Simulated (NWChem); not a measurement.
System: bromotrifluoromethane (CBrF₃); SMILES FC(F)(F)Br

Computed with NWChem. Medium grid unless said otherwise, to which SCAN and Minnesota functionals are sensitive. Coordinates come from a PBE0/def2-SVP optimisation. Hybrids' shares of exact exchange are those that their runs print; pure functionals count as 0. The functionals differ in more than this share.

| row | share of exact exchange | orbital gap (eV) |
|---|---|---|
| PBE/def2-SVP | 0.00 | 6.04 |
| BP86/def2-SVP | 0.00 | 6.01 |
| B3LYP/def2-SVP | 0.20 | 7.93 |
| M06/def2-SVP | 0.27 | withheld |
| MPW1K/def2-SVP | 0.43 | 10.29 |
| BHandHLYP/def2-SVP | 0.50 | 10.94 |

**Question.** Fit a straight line of the last column on the one before it, predict the withheld value, and compare with the run.

**Answer.** 
1. Means of the 5 shown rows: x = 0.226, y = 8.242. Slope Σ(x − x̄)(y − ȳ)/Σ(x − x̄)² = 2.167/0.2195 = 9.873; intercept 6.011.
2. The shown rows scatter about the line by 0.032 (root mean square); the largest residual is -0.06, at B3LYP/def2-SVP.
3. At x = 0.27 (M06/def2-SVP; inside the shown range) the line gives 8.68.
4. The run gives 8.57, -0.11 from the line, 3.4 times the scatter.
